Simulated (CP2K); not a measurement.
# BSnSiH6OF (SMILES BO[SiH](F)[SnH3]): PM3

Aim: the vertical electron affinity of BSnSiH6OF at PM3, from 2 runs. 

The calculation is run with CP2K 2026.2.

4 further runs of the same task are left out: 2 that didn't finish, 2 set aside as unsound or not needed.

**1. The structure to begin with**

BSnSiH6OF: 11 atoms, total charge 0, spin state singlet. As SMILES, `BO[SiH](F)[SnH3]`. The shape comes from a force field and isn't a relaxed structure. This is one conformer, not always the lowest.

Bond lengths: B1–O2 1.410 Å, O2–Si3 1.747 Å, Si3–F4 1.708 Å, Si3–Sn5 2.519 Å, B1–H6 1.203 Å, B1–H7 1.222 Å, Si3–H8 1.408 Å, Sn5–H9 1.787 Å, Sn5–H10 1.738 Å, Sn5–H11 1.728 Å. Some angles: B1–O2–Si3 106.9°, O2–Si3–F4 105.6°, O2–Si3–Sn5 109.7°, F4–Si3–Sn5 107.9°, O2–B1–H6 123.5°, O2–B1–H7 121.3°, O2–Si3–H8 110.0°, F4–Si3–H8 112.5°, Sn5–Si3–H8 111.0°, Si3–Sn5–H9 107.1°.

**2. Energy and gradient at PM3**

The input, qs.inp:

```
&GLOBAL
   PROJECT qs
   RUN_TYPE ENERGY_FORCE
   PRINT_LEVEL MEDIUM
&END GLOBAL

&FORCE_EVAL
   METHOD Quickstep
   &DFT
      &QS
         METHOD PM3
         EPS_DEFAULT 1.0E-10
         &SE
            &COULOMB
               CUTOFF [angstrom] 50
               RC_RANGE [angstrom] 0
            &END COULOMB
            &EXCHANGE
               CUTOFF [angstrom] 50
               RC_RANGE [angstrom] 0
            &END EXCHANGE
         &END SE
      &END QS
      &POISSON
         PERIODIC NONE
         POISSON_SOLVER ANALYTIC
      &END POISSON
      &SCF
         SCF_GUESS ATOMIC
         EPS_SCF 1.0E-06
         MAX_SCF 150
         ADDED_MOS 8
         &DIAGONALIZATION
            ALGORITHM STANDARD
         &END DIAGONALIZATION
         &MIXING
            METHOD DIRECT_P_MIXING
            ALPHA 0.4
         &END MIXING
      &END SCF
      &PRINT
         &MOMENTS
            PERIODIC F
            REFERENCE COM
            MAX_MOMENT 1
         &END MOMENTS
         &MO ON
            ENERGIES T
            OCCUPATION_NUMBERS T
            NDIGITS 6
            &EACH
               QS_SCF 0
            &END EACH
            ADD_LAST NUMERIC
         &END MO
         &HIRSHFELD OFF
         &END HIRSHFELD
      &END PRINT
   &END DFT
   &SUBSYS
      &CELL
         ABC 11.2 12.7 13.9
         PERIODIC NONE
      &END CELL
      &COORD
         B      0.294900     0.657200     1.984000
         O      0.871600    -0.524500     1.476100
         Si    -0.199300    -1.115900     0.229200
         F      0.366100    -2.680300    -0.156200
         Sn     0.021300     0.316900    -1.830500
         H     -0.499900     0.672200     2.886300
         H      0.550900     1.748600     1.496900
         H     -1.526300    -1.123400     0.699200
         H     -0.434600     1.981200    -1.364400
         H      1.675300     0.305700    -2.363300
         H     -1.054600    -0.294600    -3.036600
      &END COORD
      &TOPOLOGY
         &CENTER_COORDINATES
         &END CENTER_COORDINATES
      &END TOPOLOGY
   &END SUBSYS
   &PRINT
      &FORCES ON
      &END FORCES
   &END PRINT
&END FORCE_EVAL
```

Command:

```bash
$ OMP_NUM_THREADS=1 cp2k.psmp qs.inp > qs.out
```

Log:

```text
CP2K| version string:                                       CP2K version 2026.2
[...]
 GLOBAL| Method name                                                        CP2K
[...]
 GLOBAL| Run type                                                   ENERGY_FORCE
[...]
                             - Atoms:                                         11
[...]
                             - Spherical basis functions:                     26
[...]
 Number of electrons:                                                         30
[...]
     1 P_Mix/Diag. 0.40E+00    0.0     0.84241909       -33.1820175062 -3.32E+01
[...]
    21 DIIS/Diag.  0.14E-06    0.0     0.00000075       -38.2323700143 -4.19E-12
  *** SCF run converged in    21 steps ***
  Core-core repulsion energy [eV]:                           1762.12393263831609
  Core Hamiltonian energy [eV]:                             -1699.44330897452141
  Two-electron integral energy [eV]:                        -2206.07263973908675
  Electronic energy [eV]:                                   -2802.47962884406479
  Total energy [eV]:                                        -1040.35569620574870
  Atomic reference energy [eV]:                              1034.75876756757248
  Heat of formation [kcal/mol]:                              -129.06825079844094
[...]
 SE_DIPOLE| Moment [Debye]          1.64418567      -0.26961754      -1.64295324
 SE_DIPOLE| Derivative [a.u.]       0.00000000       0.00000000       0.00000000
 ENERGY| Total FORCE_EVAL ( QS ) energy [hartree]            -38.232370014327401
 FORCES| Atomic forces [hartree/bohr]
 FORCES|   Atom     x               y               z               |f|
 FORCES|      1  9.89190415E-03  2.92212036E-03 -3.71947898E-03   1.09646285E-02
 FORCES|      2 -3.31680157E-02 -7.83754305E-04 -2.11140154E-02   3.93259862E-02
 FORCES|      3  6.91474023E-02 -6.98832283E-02  2.11559471E-02   1.00561439E-01
 FORCES|      4 -2.23920845E-02  6.53129430E-02  1.96069567E-02   7.17747777E-02
 FORCES|      5 -4.54648311E-03  3.32340884E-02 -1.97482854E-02   3.89251836E-02
 FORCES|      6  3.26686959E-03 -2.29529316E-03 -1.33132176E-03   4.20870826E-03
 FORCES|      7 -9.60367762E-04 -9.43303804E-03  5.29643062E-03   1.08607868E-02
 FORCES|      8 -2.28802008E-02  6.70510309E-04  4.25238074E-04   2.28939730E-02
 FORCES|      9  7.27030439E-03 -2.49234749E-02 -8.86552005E-03   2.74341826E-02
 FORCES|     10 -1.29091613E-02  3.01656131E-04  2.83148265E-03   1.32194832E-02
 FORCES|     11  7.27983292E-03  4.87747054E-03  5.46256658E-03   1.03259537E-02
 FORCES| Sum     6.10622664E-16 -1.50227053E-15  7.21644966E-16
 FORCES| Total atomic force                                       1.77495021E-15
[...]
```

It took 1.8 s on 1 thread of AMD EPYC, shared host; peak memory 0.18 GiB.

**3. The doublet anion**

The input, job.inp:

```
&GLOBAL
  PROJECT job
  RUN_TYPE ENERGY_FORCE
  PRINT_LEVEL MEDIUM
&END GLOBAL

&FORCE_EVAL
  METHOD QS
  &DFT
    CHARGE -1
    MULTIPLICITY 2
    UKS T
    &QS
      METHOD PM3
      EPS_DEFAULT 1.0E-10
      &SE
        &COULOMB
          CUTOFF [angstrom] 50
          RC_RANGE [angstrom] 0
        &END COULOMB
        &EXCHANGE
          CUTOFF [angstrom] 50
          RC_RANGE [angstrom] 0
        &END EXCHANGE
      &END SE
    &END QS
    &POISSON
      PERIODIC NONE
      POISSON_SOLVER ANALYTIC
    &END POISSON
    &SCF
      SCF_GUESS ATOMIC
      EPS_SCF 1.0E-06
      MAX_SCF 150
      ADDED_MOS 8
      &DIAGONALIZATION
        ALGORITHM STANDARD
      &END DIAGONALIZATION
      &MIXING
        METHOD DIRECT_P_MIXING
        ALPHA 0.4
      &END MIXING
    &END SCF
    &PRINT
      &MOMENTS
        PERIODIC F
        REFERENCE COM
        MAX_MOMENT 1
      &END MOMENTS
      &MO ON
        ENERGIES T
        OCCUPATION_NUMBERS T
        NDIGITS 6
        &EACH
          QS_SCF 0
        &END EACH
        ADD_LAST NUMERIC
      &END MO
      &HIRSHFELD OFF
      &END HIRSHFELD
    &END PRINT
  &END DFT
  &SUBSYS
    &CELL
      ABC [angstrom] 11.2 12.7 13.9
      PERIODIC NONE
    &END CELL
    &COORD
      B      0.294900     0.657200     1.984000
      O      0.871600    -0.524500     1.476100
      Si    -0.199300    -1.115900     0.229200
      F      0.366100    -2.680300    -0.156200
      Sn     0.021300     0.316900    -1.830500
      H     -0.499900     0.672200     2.886300
      H      0.550900     1.748600     1.496900
      H     -1.526300    -1.123400     0.699200
      H     -0.434600     1.981200    -1.364400
      H      1.675300     0.305700    -2.363300
      H     -1.054600    -0.294600    -3.036600
    &END COORD
    &TOPOLOGY
      &CENTER_COORDINATES
      &END CENTER_COORDINATES
    &END TOPOLOGY
  &END SUBSYS
  &PRINT
    &FORCES ON
    &END FORCES
  &END PRINT
&END FORCE_EVAL
```

Command:

```bash
$ OMP_NUM_THREADS=1 cp2k.psmp -i job.inp > job.out 2>&1
```

Log:

```text
CP2K| version string:                                       CP2K version 2026.2
[...]
 GLOBAL| Method name                                                        CP2K
[...]
 GLOBAL| Run type                                                   ENERGY_FORCE
[...]
                             - Atoms:                                         11
[...]
                             - Spherical basis functions:                     26
[...]
 Number of electrons:                                                         16
[...]
     1 P_Mix/Diag. 0.40E+00    0.0     0.43291856       -33.4246534930 -3.34E+01
[...]
    31 DIIS/Diag.  0.13E-06    0.0     0.00000059       -38.3003660685  8.67E-13
  *** SCF run converged in    31 steps ***
  Core-core repulsion energy [eV]:                           1762.12393263831609
  Core Hamiltonian energy [eV]:                             -1719.93400737322440
  Two-electron integral energy [eV]:                        -2168.79177640528815
  Electronic energy [eV]:                                   -2804.32989557586825
  Total energy [eV]:                                        -1042.20596293755239
  Atomic reference energy [eV]:                              1034.75876756757248
  Heat of formation [kcal/mol]:                              -171.73641864956321
[...]
 SE_DIPOLE| Moment [Debye]          0.59288645      -1.52227845       0.68263192
 SE_DIPOLE| Derivative [a.u.]       0.00000000       0.00000000       0.00000000
 ENERGY| Total FORCE_EVAL ( QS ) energy [hartree]            -38.300366068536462
 FORCES| Atomic forces [hartree/bohr]
 FORCES|   Atom     x               y               z               |f|
 FORCES|      1  1.21547058E-02 -1.35356614E-02 -1.94135515E-02   2.66052060E-02
 FORCES|      2 -2.48068451E-02  1.18627920E-02  7.95262515E-03   2.86242842E-02
 FORCES|      3  5.51494417E-02 -4.54517582E-02 -1.13739723E-02   7.23649810E-02
 FORCES|      4 -1.83721678E-02  4.73224280E-02  2.40403871E-02   5.61683982E-02
 FORCES|      5 -2.93280567E-03  3.97376915E-02 -2.94391058E-02   4.95413608E-02
 FORCES|      6  2.17364296E-03 -1.69033719E-03  2.06330137E-03   3.44081038E-03
 FORCES|      7  1.16236026E-03 -6.84779813E-03  7.62528436E-03   1.03144744E-02
 FORCES|      8 -2.50774637E-02 -6.89515198E-03  1.21051139E-02   2.86872113E-02
 FORCES|      9  7.47727071E-03 -2.80319632E-02 -7.63026195E-03   2.99986906E-02
 FORCES|     10 -1.52607374E-02 -9.16993363E-04  5.34749029E-03   1.61965007E-02
 FORCES|     11  8.33259836E-03  4.44675191E-03  8.72268938E-03   1.28565589E-02
 FORCES| Sum    -4.44089210E-16 -1.03389519E-15  1.29063427E-15
 FORCES| Total atomic force                                       1.71227664E-15
[...]
```

It took 1.9 s on 1 thread of AMD EPYC, shared host; peak memory 0.19 GiB.

**4. What came out**

At PM3:

| quantity | value |
| --- | --- |
| singlet BSnSiH6OF: total energy | -38.23237 Eh |
| singlet BSnSiH6OF: dipole moment | 2.34 D |
| singlet BSnSiH6OF: HOMO energy | -9.83 eV |
| singlet BSnSiH6OF: LUMO energy | -1.68 eV |
| singlet BSnSiH6OF: HOMO–LUMO gap | 8.16 eV |
| singlet BSnSiH6OF: heat of formation at this unrelaxed shape | -129.1 kcal/mol |
| singlet BSnSiH6OF: largest force on an atom | 5.171 eV/Å |
| doublet anion: total energy | -38.30037 Eh |
| doublet anion: HOMO energy (highest over α and β) | -2.03 eV |
| doublet anion: LUMO energy (lowest over α and β) | 4.21 eV |
| doublet anion: heat of formation at this unrelaxed shape | -171.7 kcal/mol |
| doublet anion: largest force on an atom | 3.721 eV/Å |
| vertical electron affinity (to the doublet anion) | 1.850 eV |

In words: At fixed nuclei the extra electron is bound by 1.85 eV (179 kJ/mol). The largest force (singlet BSnSiH6OF) is 5.17 eV/Å: the shape isn't a stationary point for this species at this level. A minimal valence basis can't be trusted even for the sign of an electron affinity.
